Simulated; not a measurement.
# WO: magnetic states, part 2 of 3

The task, for WO: relax the cell, then find which magnetic order is lowest.

DFT PBEsol, scalar-relativistic, plane waves, PAW. The steps go on from the part before.

### Step 3. A loose first relaxation

File input.yaml:

```yaml
crystal:
  lattice:
    - [0.0, 2.1784500668, 2.1784500668]
    - [2.1784500668, 0.0, 2.1784500668]
    - [2.1784500668, 2.1784500668, 0.0]
  atoms:
    - { symbol: W, position: [0.0, 0.0, 0.0] }
    - { symbol: O, position: [0.25, 0.25, 0.25] }
basis:
  ecutwfc: 420
kpoints:
  mp_grid: { grid: [8, 8, 8] }
hamiltonian:
  xc: pbesol
scf:
  occupations: { method: gaussian, width: 0.1 }
output:
  forces: true
  stress: true
  eigenvalues: true
relax:
  adjacent_minimum: "off"
  f_tol: 0.05
  max_steps: 80
  cell: { stress_tol: 0.5 }
```

Run with:

```sh
> dft run input.yaml --threads 1 --pin off --max-ram 2560MiB --backend cpu --events-out ev --progress --plain --runs-dir out
```

Standard output:

```text
Warning: RAYON_NUM_THREADS=1 ignored (pool sized by the plan → 1); use --threads N
Engine: dft, x86_64-unknown-linux-gnu
Pseudopotentials: kind: paw
Pseudopotential: W, paw, valence charge 14, recommended cutoff 420 eV (normal), W.paw
Pseudopotential: O, paw, valence charge 6, recommended cutoff 420 eV (normal), O.paw
Functional definition: PBEsol
  exchange = pbesol_x
  correlation = pbesol_c
Crystal: 2 atoms, lattice volume = 20.676 Å³
Basis set: ecut = 420 eV, 411 PW (Γ), exchange–correlation on 48×48×48 points (8 copies of the dense FFT grid, shifted against one another)
Bands: 14, of which v1, the nominal top of the filled ones, is band 10 counted from 1 (9 counted from 0)
Symmetry: 24 space group operations
Space group: F-43m (ITA 216), of the structure as read, at distance tolerance 2.7e-5 Å
k-points: 29 of 512 (time reversal used)
Non-local potential: W, projectors of the file, l = 0: 3, l = 1: 2, l = 2: 2, l = 3: 1
Non-local potential: O, projectors of the file, l = 0: 2, l = 1: 2, l = 2: 1
PAW form: soft (Blöchl's): semilocal exchange-correlation on the pseudo side does not see the compensation charge
PAW frozen core: W, regenerated for the run's functional, and the local potential with it (the file was generated under x = pbe(κ = 0.804, μ = 0.2195149727645171), c = pbe(β = 0.06672455060314922))
PAW frozen core: O, regenerated for the run's functional, and the local potential with it (the file was generated under x = pbe(κ = 0.804, μ = 0.2195149727645171), c = pbe(β = 0.06672455060314922))
PAW one-centre angular grid: W, 590 points (default); XC on 64 Gauss nodes
PAW one-centre angular grid: O, 110 points (default); XC on 64 Gauss nodes
Initial density: superposition of atomic densities (neutral atoms: chi_scale 0, normalization atom), corrected by the library's trained network
Initial wavefunctions: pseudopotential atomic-orbital guess
Functional: x = pbesol(κ = 0.804, μ = 0.12345679012345678), c = pbesol(β = 0.046)
SCF iter   1: F=—  HF=-10814.457288 eV  |F-HF|=—  |Δ(HF+E_count)|=         —  Δρ=3.52e-2  dr2=1.17e-1  ethr=1.77e-3  ⟨swp⟩=5.0  Hψ=2104  notcnv=0
preconditioner: auto → none  [metal: Δε(μ)=0.055 eV  Ē_g=13.099 eV  σ=0.100 eV  W_gap=0.29  n_scr=8 (ndim 8)  ℏωp=28.3 eV  f_vac=0.000  D(μ)=1.11/eV (n_scr^D=14)  sad-step TF]
SCF iter   2: F=—  HF=-10814.434506 eV  |F-HF|=—  |Δ(HF+E_count)|=   2.28e-2  Δρ=1.93e-2  dr2=3.89e-2  ethr=5.84e-4  ⟨swp⟩=1.8  Hψ=678  notcnv=0
SCF iter   3: F=—  HF=-10814.424061 eV  |F-HF|=—  |Δ(HF+E_count)|=   1.04e-2  Δρ=8.02e-4  dr2=4.75e-5  ethr=1.94e-4  ⟨swp⟩=2.8  Hψ=708  notcnv=0
SCF iter   4: F=—  HF=-10814.424116 eV  |F-HF|=—  |Δ(HF+E_count)|=   5.51e-5  Δρ=1.89e-4  dr2=4.03e-6  ethr=2.38e-7  ⟨swp⟩=2.4  Hψ=699  notcnv=0
iter 5 did not close the SCF: its close was put off for the readings that it lacked (scf_convergence_deferred on its scf_iter line)
SCF iter   5: F=-10814.424117 eV  HF=-10814.424117 eV  |F-HF|=9.77e-10  |Δ(HF+E_count)|=   8.45e-7  Δρ=2.17e-5  dr2=4.48e-8  ethr=2.02e-8  ⟨swp⟩=2.3  Hψ=560  notcnv=0
SCF iter   6: F=-10814.424117 eV  HF=-10814.424117 eV  |F-HF|=2.36e-9  |Δ(HF+E_count)|=   8.65e-9  Δρ=4.22e-6  dr2=2.97e-9  ethr=2.24e-10  ⟨swp⟩=2.9  Hψ=1520  notcnv=0
SCF 1 converged in 6 iterations: F = -10814.424117 eV  dr2 = 2.97e-9
relax step   1: F+E_penalty+E_count = -10814.42411674 eV  Δ(F+E_penalty+E_count) = +0.000e0 eV  max|allowed force component| = 1.839e-16 eV/Å  Δτ_max = 0.0000 Å  P = +79.361 GPa  Ω = 20.676 Å³  (6 SCF iters, dr2 threshold 1.00e-7 eV, accepted)
Crystal: 2 atoms, lattice volume = 23.850 Å³
Basis set: ecut = 420 eV, 459 PW (Γ), exchange–correlation on 48×48×48 points (8 copies of the dense FFT grid, shifted against one another)
Initial density: handed on by an earlier stage of this run
Initial wavefunctions: those handed on with the density
iter 1 solved again at ethr=7.49e-4 eV; its pass at ethr=3.10e-3 eV (dr2=1.50e-1 eV) is discarded
SCF iter   1: F=—  HF=-10815.297479 eV  |F-HF|=—  |Δ(HF+E_count)|=         —  Δρ=2.92e-2  dr2=1.49e-1  ethr=7.49e-4  ⟨swp⟩=1.0  Hψ=2490  notcnv=0
preconditioner: auto → none  [insulator: Δε(μ)=0.117 eV  Ē_g=11.548 eV  σ=0.100 eV  W_gap=0.59  n_scr=8 (ndim 8)  ℏωp=26.3 eV  f_vac=0.000  D(μ)=1.32/eV (n_scr^D=14)  ε∞_Penn≈6.2]
SCF iter   2: F=—  HF=-10815.261552 eV  |F-HF|=—  |Δ(HF+E_count)|=   3.59e-2  Δρ=7.22e-3  dr2=1.12e-2  ethr=7.46e-4  ⟨swp⟩=2.2  Hψ=653  notcnv=0
SCF iter   3: F=—  HF=-10815.259624 eV  |F-HF|=—  |Δ(HF+E_count)|=   1.93e-3  Δρ=1.40e-3  dr2=2.98e-4  ethr=5.62e-5  ⟨swp⟩=1.7  Hψ=549  notcnv=0
SCF iter   4: F=—  HF=-10815.259652 eV  |F-HF|=—  |Δ(HF+E_count)|=   2.80e-5  Δρ=2.66e-4  dr2=5.67e-6  ethr=1.49e-6  ⟨swp⟩=2.0  Hψ=543  notcnv=0
SCF iter   5: F=—  HF=-10815.259665 eV  |F-HF|=—  |Δ(HF+E_count)|=   1.30e-5  Δρ=1.92e-5  dr2=4.76e-8  ethr=2.83e-8  ⟨swp⟩=2.3  Hψ=582  notcnv=0
SCF iter   6: F=-10815.259665 eV  HF=-10815.259665 eV  |F-HF|=4.89e-9  |Δ(HF+E_count)|=   1.41e-9  Δρ=5.35e-6  dr2=5.47e-9  ethr=2.38e-10  ⟨swp⟩=2.7  Hψ=1474  notcnv=0
SCF 2 converged in 6 iterations: F = -10815.259665 eV  dr2 = 5.47e-9
relax step   2: F+E_penalty+E_count = -10815.25966495 eV  Δ(F+E_penalty+E_count) = -8.355e-1 eV  max|allowed force component| = 6.939e-17 eV/Å  Δτ_max = 0.0000 Å  P = +13.456 GPa  Ω = 23.850 Å³  energy of the carried Pulay correction = -1.036e-2 eV  (6 SCF iters, dr2 threshold 2.00e-7 eV, accepted)
Crystal: 2 atoms, lattice volume = 24.621 Å³
Basis set: ecut = 420 eV, 531 PW (Γ), exchange–correlation on 48×48×48 points (8 copies of the dense FFT grid, shifted against one another)
iter 1 solved again at ethr=2.50e-5 eV; its pass at ethr=3.10e-3 eV (dr2=5.01e-3 eV) is discarded
SCF iter   1: F=—  HF=-10815.297624 eV  |F-HF|=—  |Δ(HF+E_count)|=         —  Δρ=5.30e-3  dr2=4.93e-3  ethr=2.50e-5  ⟨swp⟩=1.0  Hψ=2368  notcnv=0
preconditioner: auto → none  [insulator: Δε(μ)=0.110 eV  Ē_g=11.331 eV  σ=0.100 eV  W_gap=0.53  n_scr=8 (ndim 8)  ℏωp=25.9 eV  f_vac=0.000  D(μ)=1.44/eV (n_scr^D=14)  ε∞_Penn≈6.2]
SCF iter   2: F=—  HF=-10815.296458 eV  |F-HF|=—  |Δ(HF+E_count)|=   1.17e-3  Δρ=1.29e-3  dr2=3.54e-4  ethr=2.46e-5  ⟨swp⟩=2.1  Hψ=505  notcnv=0
SCF iter   3: F=—  HF=-10815.296410 eV  |F-HF|=—  |Δ(HF+E_count)|=   4.84e-5  Δρ=2.55e-4  dr2=8.94e-6  ethr=1.77e-6  ⟨swp⟩=2.1  Hψ=523  notcnv=0
SCF iter   4: F=—  HF=-10815.296419 eV  |F-HF|=—  |Δ(HF+E_count)|=   9.17e-6  Δρ=4.47e-5  dr2=2.18e-7  ethr=4.47e-8  ⟨swp⟩=1.9  Hψ=514  notcnv=0
iter 5 did not close the SCF: its close was put off for the readings that it lacked (scf_convergence_deferred on its scf_iter line)
SCF iter   5: F=-10815.296419 eV  HF=-10815.296419 eV  |F-HF|=3.18e-10  |Δ(HF+E_count)|=   5.66e-8  Δρ=3.47e-6  dr2=1.13e-9  ethr=1.09e-9  ⟨swp⟩=2.3  Hψ=588  notcnv=0
SCF iter   6: F=-10815.296419 eV  HF=-10815.296419 eV  |F-HF|=1.64e-11  |Δ(HF+E_count)|=  1.82e-11  Δρ=3.30e-7  dr2=2.06e-11  ethr=5.67e-12  ⟨swp⟩=1.4  Hψ=1188  notcnv=0
SCF 3 converged in 6 iterations: F = -10815.296419 eV  dr2 = 2.06e-11
relax step   3: F+E_penalty+E_count = -10815.29641898 eV  Δ(F+E_penalty+E_count) = -3.675e-2 eV  max|allowed force component| = 5.262e-17 eV/Å  Δτ_max = 0.0000 Å  P = +3.052 GPa  Ω = 24.621 Å³  energy of the carried Pulay correction = -1.266e-2 eV  (6 SCF iters, dr2 threshold 2.00e-7 eV, accepted)
Crystal: 2 atoms, lattice volume = 24.875 Å³
iter 1 solved again at ethr=2.60e-6 eV; its pass at ethr=3.10e-3 eV (dr2=5.20e-4 eV) is discarded
SCF iter   1: F=—  HF=-10815.298150 eV  |F-HF|=—  |Δ(HF+E_count)|=         —  Δρ=1.64e-3  dr2=4.73e-4  ethr=2.60e-6  ⟨swp⟩=2.3  Hψ=2349  notcnv=0
preconditioner: auto → none  [metal: Δε(μ)=0.096 eV  Ē_g=11.246 eV  σ=0.100 eV  W_gap=0.47  n_scr=8 (ndim 8)  ℏωp=25.8 eV  f_vac=0.000  D(μ)=1.49/eV (n_scr^D=14)]
SCF iter   2: F=—  HF=-10815.298041 eV  |F-HF|=—  |Δ(HF+E_count)|=   1.09e-4  Δρ=3.91e-4  dr2=3.31e-5  ethr=2.37e-6  ⟨swp⟩=2.0  Hψ=504  notcnv=0
SCF iter   3: F=—  HF=-10815.298044 eV  |F-HF|=—  |Δ(HF+E_count)|=   3.17e-6  Δρ=8.06e-5  dr2=9.81e-7  ethr=1.66e-7  ⟨swp⟩=2.0  Hψ=510  notcnv=0
iter 4 did not close the SCF: its close was put off for the readings that it lacked (scf_convergence_deferred on its scf_iter line)
SCF iter   4: F=-10815.298044 eV  HF=-10815.298044 eV  |F-HF|=7.86e-9  |Δ(HF+E_count)|=   1.19e-7  Δρ=1.93e-5  dr2=4.53e-8  ethr=4.91e-9  ⟨swp⟩=2.3  Hψ=562  notcnv=0
iter 5 did not close the SCF: its close was put off for the readings that it lacked (scf_convergence_deferred on its scf_iter line)
SCF iter   5: F=-10815.298044 eV  HF=-10815.298044 eV  |F-HF|=1.02e-10  |Δ(HF+E_count)|=   4.93e-9  Δρ=1.80e-6  dr2=3.50e-10  ethr=2.26e-10  ⟨swp⟩=2.9  Hψ=644  notcnv=0
SCF iter   6: F=-10815.298044 eV  HF=-10815.298044 eV  |F-HF|=5.46e-12  |Δ(HF+E_count)|=  9.64e-11  Δρ=2.90e-7  dr2=9.56e-12  ethr=1.75e-12  ⟨swp⟩=1.0  Hψ=1096  notcnv=0
SCF 4 converged in 6 iterations: F = -10815.298044 eV  dr2 = 9.56e-12
relax step   4: F+E_penalty+E_count = -10815.29804398 eV  Δ(F+E_penalty+E_count) = -1.625e-3 eV  max|allowed force component| = 7.170e-17 eV/Å  Δτ_max = 0.0000 Å  P = -0.048 GPa  Ω = 24.875 Å³  energy of the carried Pulay correction = -1.340e-2 eV  (6 SCF iters, dr2 threshold 2.00e-7 eV, accepted)
Initial wavefunctions: pseudopotential atomic-orbital guess (no wavefunctions were taken with the density)
iter 1 solved again at ethr=1.78e-6 eV; its pass at ethr=3.10e-3 eV (dr2=3.57e-4 eV) is discarded
SCF iter   1: F=—  HF=-10815.336319 eV  |F-HF|=—  |Δ(HF+E_count)|=         —  Δρ=2.54e-3  dr2=3.00e-4  ethr=1.78e-6  ⟨swp⟩=2.9  Hψ=2823  notcnv=0
preconditioner: auto → none  [metal: Δε(μ)=0.088 eV  Ē_g=11.253 eV  σ=0.100 eV  W_gap=0.43  n_scr=8 (ndim 8)  ℏωp=25.8 eV  f_vac=0.000  D(μ)=1.51/eV (n_scr^D=14)]
SCF iter   2: F=—  HF=-10815.336333 eV  |F-HF|=—  |Δ(HF+E_count)|=   1.39e-5  Δρ=1.06e-3  dr2=3.50e-5  ethr=1.50e-6  ⟨swp⟩=2.0  Hψ=530  notcnv=0
SCF iter   3: F=—  HF=-10815.336369 eV  |F-HF|=—  |Δ(HF+E_count)|=   3.60e-5  Δρ=2.10e-4  dr2=1.81e-6  ethr=1.75e-7  ⟨swp⟩=2.0  Hψ=523  notcnv=0
SCF iter   4: F=—  HF=-10815.336369 eV  |F-HF|=—  |Δ(HF+E_count)|=   1.27e-7  Δρ=2.01e-5  dr2=7.62e-8  ethr=9.06e-9  ⟨swp⟩=2.4  Hψ=602  notcnv=0
iter 5 did not close the SCF: its close was put off for the readings that it lacked (scf_convergence_deferred on its scf_iter line)
SCF iter   5: F=-10815.336369 eV  HF=-10815.336369 eV  |F-HF|=1.58e-10  |Δ(HF+E_count)|=   2.36e-8  Δρ=2.64e-6  dr2=6.79e-10  ethr=3.81e-10  ⟨swp⟩=2.3  Hψ=691  notcnv=0
SCF iter   6: F=-10815.336369 eV  HF=-10815.336369 eV  |F-HF|=2.36e-11  |Δ(HF+E_count)|=  2.49e-10  Δρ=4.16e-7  dr2=3.32e-11  ethr=3.39e-12  ⟨swp⟩=2.6  Hψ=1395  notcnv=0
SCF 5 converged in 6 iterations: F = -10815.336369 eV  dr2 = 3.32e-11
relax step   5: F+E_penalty+E_count = -10815.33636850 eV  Δ(F+E_penalty+E_count) = -3.832e-2 eV  max|allowed force component| = 8.789e-17 eV/Å  Δτ_max = 0.0000 Å  P = +2.154 GPa  Ω = 24.875 Å³  stress off target by 2.15e0 GPa  SCF on the basis re-selected at this cell (its energy is not comparable with the rows above)  (6 SCF iters)
basis re-selected at this cell: Δ(F+E_penalty+E_count) = -3.832e-2 eV, ΔP = +2.202 GPa vs the last step (what re-selecting the basis moved, of the pressure what is left beyond the Pulay correction that the steps carried, after the strain that the cell walked since its last selection, with what the two solves' SCF thresholds leave and, on support functions, any second-order correction that the steps lacked; it is no measure of the basis error at this ecutwfc). This SCF's stress stands 2.15e0 GPa from its target on what of the cell is left free (relax.cell.stress_tol is 5.00e-1 GPa) and its largest allowed force component is 8.79e-17 eV/Å (relax.f_tol is 5.00e-2 eV/Å): not within both, so this SCF does not close the relaxation
Crystal: 2 atoms, lattice volume = 25.059 Å³
iter 1 solved again at ethr=1.26e-6 eV; its pass at ethr=3.10e-3 eV (dr2=2.51e-4 eV) is discarded
SCF iter   1: F=—  HF=-10815.337114 eV  |F-HF|=—  |Δ(HF+E_count)|=         —  Δρ=1.09e-3  dr2=2.18e-4  ethr=1.26e-6  ⟨swp⟩=2.3  Hψ=2350  notcnv=0
preconditioner: auto → none  [metal: Δε(μ)=0.095 eV  Ē_g=11.178 eV  σ=0.100 eV  W_gap=0.46  n_scr=8 (ndim 8)  ℏωp=25.7 eV  f_vac=0.000  D(μ)=1.52/eV (n_scr^D=14)]
SCF iter   2: F=—  HF=-10815.337066 eV  |F-HF|=—  |Δ(HF+E_count)|=   4.82e-5  Δρ=2.60e-4  dr2=1.53e-5  ethr=1.09e-6  ⟨swp⟩=2.0  Hψ=503  notcnv=0
SCF iter   3: F=—  HF=-10815.337066 eV  |F-HF|=—  |Δ(HF+E_count)|=   1.94e-7  Δρ=5.66e-5  dr2=5.16e-7  ethr=7.63e-8  ⟨swp⟩=2.0  Hψ=508  notcnv=0
iter 4 did not close the SCF: its close was put off for the readings that it lacked (scf_convergence_deferred on its scf_iter line)
SCF iter   4: F=-10815.337066 eV  HF=-10815.337066 eV  |F-HF|=6.09e-9  |Δ(HF+E_count)|=   1.58e-8  Δρ=1.31e-5  dr2=2.23e-8  ethr=2.58e-9  ⟨swp⟩=2.2  Hψ=568  notcnv=0
iter 5 did not close the SCF: its close was put off for the readings that it lacked (scf_convergence_deferred on its scf_iter line)
SCF iter   5: F=-10815.337066 eV  HF=-10815.337066 eV  |F-HF|=8.55e-11  |Δ(HF+E_count)|=  7.51e-10  Δρ=1.46e-6  dr2=2.55e-10  ethr=1.12e-10  ⟨swp⟩=2.6  Hψ=636  notcnv=0
SCF iter   6: F=-10815.337066 eV  HF=-10815.337066 eV  |F-HF|=1.82e-12  |Δ(HF+E_count)|=  5.09e-11  Δρ=2.50e-7  dr2=7.29e-12  ethr=1.27e-12  ⟨swp⟩=1.0  Hψ=1103  notcnv=0
SCF 6 converged in 6 iterations: F = -10815.337066 eV  dr2 = 7.29e-12
relax step   6: F+E_penalty+E_count = -10815.33706595 eV  Δ(F+E_penalty+E_count) = -6.975e-4 eV  max|allowed force component| = 4.915e-17 eV/Å  Δτ_max = 0.0000 Å  P = +0.146 GPa  Ω = 25.059 Å³  energy of the carried Pulay correction = -6.116e-4 eV  (6 SCF iters, dr2 threshold 2.00e-7 eV, accepted)
iter 1 solved again at ethr=4.71e-8 eV; its pass at ethr=3.10e-3 eV (dr2=9.41e-6 eV) is discarded
SCF iter   1: F=—  HF=-10815.337637 eV  |F-HF|=—  |Δ(HF+E_count)|=         —  Δρ=5.52e-5  dr2=1.12e-7  ethr=4.71e-8  ⟨swp⟩=3.1  Hψ=3016  notcnv=0
preconditioner: auto → none  [metal: Δε(μ)=0.091 eV  Ē_g=11.183 eV  σ=0.100 eV  W_gap=0.45  n_scr=8 (ndim 8)  ℏωp=25.7 eV  f_vac=0.000  D(μ)=1.53/eV (n_scr^D=14)]
SCF iter   2: F=—  HF=-10815.337640 eV  |F-HF|=—  |Δ(HF+E_count)|=   3.67e-6  Δρ=2.47e-5  dr2=1.85e-8  ethr=5.62e-10  ⟨swp⟩=2.1  Hψ=579  notcnv=0
iter 3 did not close the SCF: its close was put off for the readings that it lacked (scf_convergence_deferred on its scf_iter line)
SCF iter   3: F=-10815.337640 eV  HF=-10815.337640 eV  |F-HF|=3.00e-10  |Δ(HF+E_count)|=   1.79e-8  Δρ=3.46e-6  dr2=5.87e-10  ethr=9.25e-11  ⟨swp⟩=2.0  Hψ=522  notcnv=0
iter 4 did not close the SCF: its close was put off for the readings that it lacked (scf_convergence_deferred on its scf_iter line)
SCF iter   4: F=-10815.337640 eV  HF=-10815.337640 eV  |F-HF|=9.09e-12  |Δ(HF+E_count)|=  4.53e-10  Δρ=3.62e-7  dr2=2.20e-11  ethr=2.94e-12  ⟨swp⟩=2.9  Hψ=686  notcnv=0
iter 5 did not close the SCF: its close was put off for the readings that it lacked (scf_convergence_deferred on its scf_iter line)
SCF iter   5: F=-10815.337640 eV  HF=-10815.337640 eV  |F-HF|=0.00e0  |Δ(HF+E_count)|=  5.46e-12  Δρ=6.02e-8  dr2=5.60e-13  ethr=1.00e-12  ⟨swp⟩=1.0  Hψ=406  notcnv=0
iter 6 did not close the SCF: its close was put off for the readings that it lacked (scf_convergence_deferred on its scf_iter line)
SCF iter   6: F=-10815.337640 eV  HF=-10815.337640 eV  |F-HF|=7.28e-12  |Δ(HF+E_count)|=    0.00e0  Δρ=1.59e-8  dr2=2.43e-14  ethr=1.00e-12  ⟨swp⟩=1.0  Hψ=406  notcnv=0
SCF iter   7: F=-10815.337640 eV  HF=-10815.337640 eV  |F-HF|=7.28e-12  |Δ(HF+E_count)|=  7.28e-12  Δρ=2.65e-9  dr2=1.62e-15  ethr=1.00e-12  ⟨swp⟩=1.0  Hψ=928  notcnv=0
SCF 7 converged in 7 iterations: F = -10815.337640 eV  dr2 = 1.62e-15
relax step   7: F+E_penalty+E_count = -10815.33764048 eV  Δ(F+E_penalty+E_count) = -5.745e-4 eV  max|allowed force component| = 8.558e-17 eV/Å  Δτ_max = 0.0000 Å  P = +0.156 GPa  Ω = 25.059 Å³  stress off target by 1.56e-1 GPa  SCF on the basis re-selected at this cell (its energy is not comparable with the rows above)  (7 SCF iters)
basis re-selected at this cell: Δ(F+E_penalty+E_count) = -5.745e-4 eV, ΔP = +0.010 GPa vs the last step (what re-selecting the basis moved, of the pressure what is left beyond the Pulay correction that the steps carried, after the strain that the cell walked since its last selection, with what the two solves' SCF thresholds leave and, on support functions, any second-order correction that the steps lacked; it is no measure of the basis error at this ecutwfc). This SCF's stress stands 1.56e-1 GPa from its target on what of the cell is left free (relax.cell.stress_tol is 5.00e-1 GPa) and its largest allowed force component is 8.56e-17 eV/Å (relax.f_tol is 5.00e-2 eV/Å): within both
SCF converged after 7 iterations
Free energy (F): -10815.337640 eV
Harris-Foulkes:  -10815.337640 eV  (|F-HF|=7.28e-12)
Internal energy: -10815.330014 eV  (E = F + TS)
E sigma→0 (E₀):  -10815.333827 eV
Entropy (-TS):   -0.007626 eV (-3.813 meV/atom)
Fermi energy:    17.292830 eV
--- Per-component energies (eV) ---
  E_band       = -137.208911
  E_kinetic    = 626.711850
  E_local      = -1100.995375  (includes V_loc(G=0)·N_el)
  E_nonlocal   = 52.414037
  E_hartree    = 389.194771
  E_xc         = -336.443585
  E_vxc        = -330.078904  (∫ρ·V_xc dr)
  E_paw        = -8589.001101  (= ΣΔE_a)
  E_vpaw       = -163.652493  (= ΣTr[D̂ρ^β])
  E_aug_tail   = 0.002435  (compensation charges beyond the density's cutoff)
  E_ewald      = -1857.470125
  E_core_change = 0.257080  (= ΣΔE_core)
  E_smearing   = -0.007626  (= −TS)
  E_closure    = 0.000000  (closes the sum)
  Σ components = -10815.337640   (vs F -10815.337640, Δ=0.00e0)
--- Forces (eV/Å), atoms counted from 1 ---
  atom   1  W     -0.00000000    -0.00000000    -0.00000000
  atom   2  O      0.00000000    -0.00000000    -0.00000000
  max |Σ_I F_I| component: 1.62e-16 eV/Å
--- Stress (GPa, compression-positive) ---
        0.155893       0.000000      -0.000000
        0.000000       0.155893      -0.000000
       -0.000000      -0.000000       0.155893
  P = ⅓ Tr σ = 0.1559 GPa (1.559 kbar)
--- Band table (eV; the first three rows and the last of 29) ---
  k-point 0: bands = ["-57.7026", "-21.8371", "-21.8371", "-21.8371", "-4.9912", "8.5395", "8.5395", "8.5395", "14.4884", "17.0770", "17.0770", "21.2893", "21.2893", "21.2893"]
  k-point 1: bands = ["-57.6999", "-21.8987", "-21.8450", "-21.8450", "-4.8690", "8.3667", "8.6439", "8.6439", "15.2428", "16.9103", "16.9103", "20.9144", "21.4433", "21.4433"]
  k-point 2: bands = ["-57.6936", "-22.0444", "-21.8640", "-21.8640", "-4.5925", "8.2580", "8.8755", "8.8755", "16.6638", "16.7930", "16.7930", "20.2736", "21.3892", "21.3892"]
  k-point 28: bands = ["-57.6787", "-22.1730", "-22.0480", "-21.9737", "-3.9972", "8.7105", "9.0987", "10.2994", "14.4495", "16.1081", "18.2672", "19.7498", "21.0675", "26.1031"]
--- Relaxed structure (5 steps of the walk, 5 accepted, 2 SCFs on fresh bases) ---
  F+E_penalty+E_count = -10815.33764048 eV   max|allowed force component| = 8.558e-17 eV/Å   (the final SCF, on the basis selected at the relaxed cell)
  cell:  # Å, volume = 25.0588 Å³
    - [2.4421795876669748e-33, 2.3226114947408845, 2.3226114947408845]
    - [2.3226114947408845, -4.06535876454085e-33, 2.3226114947408845]
    - [2.3226114947408845, 2.3226114947408845, 1.9471802515543083e-33]
  atoms:
    - { symbol: W, position: [-5.433424722590426e-34, 3.517912278016174e-34, 6.059649944855085e-34] }
    - { symbol: O, position: [0.24999999999999997, 0.24999999999999997, 0.24999999999999997] }
```

Run time: 8.9 s. Hardware: 1 thread of Intel Xeon Platinum 8488C (Sapphire Rapids), shared host; peak memory 0.37 GiB.

Step by step:

| step | E - E(step 1) (eV/cell) | largest force component (eV/Å) | pressure (GPa) | volume (Å³) |
| --- | --- | --- | --- | --- |
| 1 | 0.0000 | 0.0000 | 79.36 | 20.68 |
| 2 | -0.8355 | 0.0000 | 13.46 | 23.85 |
| 3 | -0.8723 | 0.0000 | 3.05 | 24.62 |
| 4 | -0.8739 | 0.0000 | -0.05 | 24.88 |
| 5 | -0.9123 | 0.0000 | 2.15 | 24.88 |
| 6 | -0.9129 | 0.0000 | 0.15 | 25.06 |
| 7 | -0.9135 | 0.0000 | 0.16 | 25.06 |

Step 1 is the start. Steps 5, 7 each repeat the geometry before them on a plane-wave basis chosen anew, so the energy can jump there without any move.

Lengths and angles in the start's conventional setting:

|  | before | after | change |
| --- | --- | --- | --- |
| a (Å) | 4.357 | 4.645 | +6.6 % |
| b (Å) | 4.357 | 4.645 | +6.6 % |
| c (Å) | 4.357 | 4.645 | +6.6 % |
| volume (Å³/atom) | 10.34 | 12.53 | +21.2 % |
| shortest distance (Å) | 1.887 | 2.011 | +6.6 % |
| space group (0.01 Å) | F-43m | F-43m | same |

The run keeps the 24 symmetry operations of the start, so it could not have lowered the symmetry.

(Continued in part 3 of 3.)
